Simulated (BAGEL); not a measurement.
**C2H6BFO (SMILES COB(C)F), step by step**

We compute the energy (HF/def2-SVP), then a single-point energy (NEVPT2(2,2)/def2-SVP) of C2H6BFO. 

The calculation is run with BAGEL 1.2.2.

**1. The molecule**

C2H6BFO: 11 atoms, total charge 0, spin state singlet. SMILES: `COB(C)F`. One bond was lengthened or shortened from a relaxed shape.

Bond lengths: C1–O2 1.408 Å, O2–B3 1.348 Å, B3–C4 1.333 Å, B3–F5 1.335 Å, C1–H6 1.092 Å, C1–H7 1.092 Å, C1–H8 1.093 Å, C4–H9 1.094 Å, C4–H10 1.090 Å, C4–H11 1.094 Å. Some angles: C1–O2–B3 123.8°, O2–B3–C4 126.0°, O2–B3–F5 114.4°, C4–B3–F5 119.6°, O2–C1–H6 109.0°, O2–C1–H7 108.9°, O2–C1–H8 112.4°, B3–C4–H9 111.5°, B3–C4–H10 111.3°, B3–C4–H11 111.4°.

**2. A single-point energy at HF/def2-SVP (density fitting with svp-jkfit) (run 1)**

input.json

```json
{ "bagel" : [

{
  "title" : "molecule",
  "basis" : "svp",
  "df_basis" : "svp-jkfit",
  "angstrom" : true,
  "geometry" : [
    { "atom" : "C", "xyz" : [      -1.338214,       0.480041,       0.574240 ] },
    { "atom" : "O", "xyz" : [      -0.214814,       0.996741,      -0.099560 ] },
    { "atom" : "B", "xyz" : [       0.844786,       0.251641,      -0.473160 ] },
    { "atom" : "C", "xyz" : [       0.993200,      -1.057900,      -0.270600 ] },
    { "atom" : "F", "xyz" : [       1.805386,       0.934141,      -1.100260 ] },
    { "atom" : "H", "xyz" : [      -1.432314,       0.976041,       1.542640 ] },
    { "atom" : "H", "xyz" : [      -2.232914,       0.693241,      -0.014260 ] },
    { "atom" : "H", "xyz" : [      -1.267814,      -0.598759,       0.733840 ] },
    { "atom" : "H", "xyz" : [       0.947600,      -1.307000,       0.794000 ] },
    { "atom" : "H", "xyz" : [       1.947400,      -1.412800,      -0.660100 ] },
    { "atom" : "H", "xyz" : [       0.196300,      -1.629800,      -0.756000 ] }
  ]
},

{
  "title" : "hf"
},

{
  "title" : "print",
  "file" : "orbitals.molden",
  "orbitals" : true
}

]}
```

The run is started by

```bash
$ BAGEL_NUM_THREADS=1 BAGEL input.json > input.out
```

The program printed:

```text
* using 1 threads per process

  ===============================================================
  ===============================================================

  *** Geometry ***

  { "atom" : "C", "xyz" : [     -2.528858,      0.907146,      1.085156 ] },
  { "atom" : "O", "xyz" : [     -0.405940,      1.883568,     -0.188141 ] },
  { "atom" : "B", "xyz" : [      1.596414,      0.475533,     -0.894143 ] },
  { "atom" : "C", "xyz" : [      1.876876,     -1.999141,     -0.511360 ] },
  { "atom" : "F", "xyz" : [      3.411685,      1.765271,     -2.079190 ] },
  { "atom" : "H", "xyz" : [     -2.706681,      1.844450,      2.915167 ] },
  { "atom" : "H", "xyz" : [     -4.219596,      1.310036,     -0.026947 ] },
  { "atom" : "H", "xyz" : [     -2.395821,     -1.131491,      1.386757 ] },
  { "atom" : "H", "xyz" : [      1.790704,     -2.469872,      1.500443 ] },
  { "atom" : "H", "xyz" : [      3.680053,     -2.669805,     -1.247408 ] },
  { "atom" : "H", "xyz" : [      0.370953,     -3.079876,     -1.428633 ] },

  Number of auxiliary basis functions:      487

  Since a DF basis is specified, we compute 2- and 3-index integrals:
    o Being stored without compression. Storage requirement is 0.039 GB

  Number of basis functions:      100
  Number of electrons      :       40

    * METHOD: MOLECULE                             0.21

  *** RHF ***

  === Nuclear Repulsion ===
   176.8607340761

      * DIIS with orbital gradients will be used.

  === RHF iteration (svp) ===
      0       -277.82605654          0.01742650           0.06
      1       -278.02107700          0.00935171           0.06
      2       -278.07500922          0.00160348           0.06
      3       -278.07700557          0.00058838           0.06
      4       -278.07722068          0.00008437           0.07
      5       -278.07722776          0.00003088           0.07
      6       -278.07722849          0.00001326           0.06
      7       -278.07722866          0.00000189           0.06
      8       -278.07722866          0.00000075           0.05
      9       -278.07722866          0.00000030           0.06
     10       -278.07722866          0.00000010           0.06
     11       -278.07722866          0.00000004           0.06
     12       -278.07722866          0.00000001           0.06
     13       -278.07722866          0.00000001           0.06
    * SCF iteration converged.

    * Permanent dipole moment:
           (    0.725896,     1.003876,    -0.575770) a.u.

    * METHOD: HF                                   0.98

    * METHOD: PRINT                                0.02

  ===============================================================
```

Wall time 1.4 s (1 thread of AMD EPYC 9R45 (Zen 5), shared host); peak memory 0.14 GiB.

**3. The energy at NEVPT2(2,2)/def2-SVP (density fitting with svp-jkfit) (run 2)**

job.json

```json
{ "bagel": [

{
  "title": "molecule",
  "basis": "svp",
  "df_basis": "svp-jkfit",
  "angstrom": true,
  "geometry": [
    { "atom": "C", "xyz": [   -1.338214,    0.480041,    0.574240 ] },
    { "atom": "O", "xyz": [   -0.214814,    0.996741,   -0.099560 ] },
    { "atom": "B", "xyz": [    0.844786,    0.251641,   -0.473160 ] },
    { "atom": "C", "xyz": [    0.993200,   -1.057900,   -0.270600 ] },
    { "atom": "F", "xyz": [    1.805386,    0.934141,   -1.100260 ] },
    { "atom": "H", "xyz": [   -1.432314,    0.976041,    1.542640 ] },
    { "atom": "H", "xyz": [   -2.232914,    0.693241,   -0.014260 ] },
    { "atom": "H", "xyz": [   -1.267814,   -0.598759,    0.733840 ] },
    { "atom": "H", "xyz": [    0.947600,   -1.307000,    0.794000 ] },
    { "atom": "H", "xyz": [    1.947400,   -1.412800,   -0.660100 ] },
    { "atom": "H", "xyz": [    0.196300,   -1.629800,   -0.756000 ] }
  ]
},
{ "title": "hf" },
{ "title": "nevpt2", "nstate": 1, "nact": 2, "nclosed": 19, "active": [8, 33], "maxiter": 200, "natocc": true, "ncore": 5 },
{ "title": "print", "file": "orbitals.molden", "orbitals": true }

]}
```

The run is started by

```bash
$ BAGEL_NUM_THREADS=1 BAGEL job.json > job.out
```

The program printed:

```text
* using 1 threads per process

  ===============================================================
  ===============================================================

  *** Geometry ***

  { "atom" : "C", "xyz" : [     -2.528858,      0.907146,      1.085156 ] },
  { "atom" : "O", "xyz" : [     -0.405940,      1.883568,     -0.188141 ] },
  { "atom" : "B", "xyz" : [      1.596414,      0.475533,     -0.894143 ] },
  { "atom" : "C", "xyz" : [      1.876876,     -1.999141,     -0.511360 ] },
  { "atom" : "F", "xyz" : [      3.411685,      1.765271,     -2.079190 ] },
  { "atom" : "H", "xyz" : [     -2.706681,      1.844450,      2.915167 ] },
  { "atom" : "H", "xyz" : [     -4.219596,      1.310036,     -0.026947 ] },
  { "atom" : "H", "xyz" : [     -2.395821,     -1.131491,      1.386757 ] },
  { "atom" : "H", "xyz" : [      1.790704,     -2.469872,      1.500443 ] },
  { "atom" : "H", "xyz" : [      3.680053,     -2.669805,     -1.247408 ] },
  { "atom" : "H", "xyz" : [      0.370953,     -3.079876,     -1.428633 ] },

  Number of auxiliary basis functions:      487

  Since a DF basis is specified, we compute 2- and 3-index integrals:
    o Being stored without compression. Storage requirement is 0.039 GB

  Number of basis functions:      100
  Number of electrons      :       40

    * METHOD: MOLECULE                             0.22

  *** RHF ***

  === Nuclear Repulsion ===
   176.8607340761

      * DIIS with orbital gradients will be used.

  === RHF iteration (svp) ===
      0       -277.82605654          0.01742650           0.06
      1       -278.02107700          0.00935171           0.06
      2       -278.07500922          0.00160348           0.06
      3       -278.07700557          0.00058838           0.06
      4       -278.07722068          0.00008437           0.06
      5       -278.07722776          0.00003088           0.06
      6       -278.07722849          0.00001326           0.06
      7       -278.07722866          0.00000189           0.06
      8       -278.07722866          0.00000075           0.06
      9       -278.07722866          0.00000030           0.06
     10       -278.07722866          0.00000010           0.06
     11       -278.07722866          0.00000004           0.06
     12       -278.07722866          0.00000001           0.06
     13       -278.07722866          0.00000001           0.06
    * SCF iteration converged.

    * Permanent dipole moment:
           (    0.725896,     1.003876,    -0.575770) a.u.

    * METHOD: HF                                   0.96

    * freezing 5 orbitals
  ---------------------------
      CASSCF calculation
  ---------------------------

    ==== Active orbitals : =====
         Orbital 8
         Orbital 33
    ============================

    * nstate   :      1
    * nclosed  :     19
    * nact     :      2
    * nvirt    :     79
  === CASSCF iteration (svp) ===

    * Using the second-order algorithm

      0  0      -278.07742164     2.79e-05      0.02

      1  0      -278.07787048     3.35e-05      0.28

      2  0      -278.07816840     4.78e-05      0.39

      3  0      -278.08026711     2.05e-04      0.25

      4  0      -278.08441793     2.46e-04      0.33

      5  0      -278.08615498     1.80e-04      0.36

      6  0      -278.09095384     1.01e-03      0.31

      7  0      -278.09246730     1.32e-04      0.33

      8  0      -278.09248842     1.81e-05      0.33

      9  0      -278.09248878     3.51e-06      0.34

     10  0      -278.09248879     7.78e-07      0.34

     11  0      -278.09248879     1.84e-07      0.34

     12  0      -278.09248879     4.40e-08      0.32

     13  0      -278.09248879     1.05e-08      0.28

     14  0      -278.09248879     2.52e-09      0.24

    * Second-order optimization converged. *

     guess   0:   closed 1.                   open ..

  === FCI iteration ===

      0  0      -278.07705813     8.27e-02      0.00
      1  0      -278.09248551     9.20e-04      0.00
      2  0 *    -278.09248879     1.45e-15      0.00

     * ci vector, state   0, <S^2> = 0.0000
       2.     0.9956779527
       .2    -0.0928731097

  === DF-NEVPT2 calculation ===

    * 3-index integral transformation done
    * assembly done

      NEVPT2 correlation energy:   -0.7193149763      0.26

          (+0)     -0.6629580518
          (+0)'    -0.0145777692
          (+1)     -0.0044861846
          (+1)'    -0.0000000000
          (+2)     -0.0002091847
          (-1)     -0.0274424940
          (-1)'     0.0000000000
          (-2)     -0.0096412920

      NEVPT2 total energy:       -278.8118037664

    * METHOD: NEVPT2                               4.97

    * METHOD: PRINT                                0.02

  ===============================================================
```

It took 6.6 s on 1 thread of AMD EPYC 9R45 (Zen 5), shared host; peak memory 0.14 GiB.

**4. What came out**

| quantity | value |
| --- | --- |
| run 1, HF/def2-SVP: total energy | -278.07723 Eh |
| run 1, HF/def2-SVP: dipole moment | 3.47 D |
| run 1, HF/def2-SVP: HOMO energy | -12.73 eV |
| run 1, HF/def2-SVP: LUMO energy | 4.43 eV |
| run 1, HF/def2-SVP: HOMO–LUMO gap | 17.16 eV |
| run 2, NEVPT2(2,2)/def2-SVP: total energy | -278.81180 Eh |
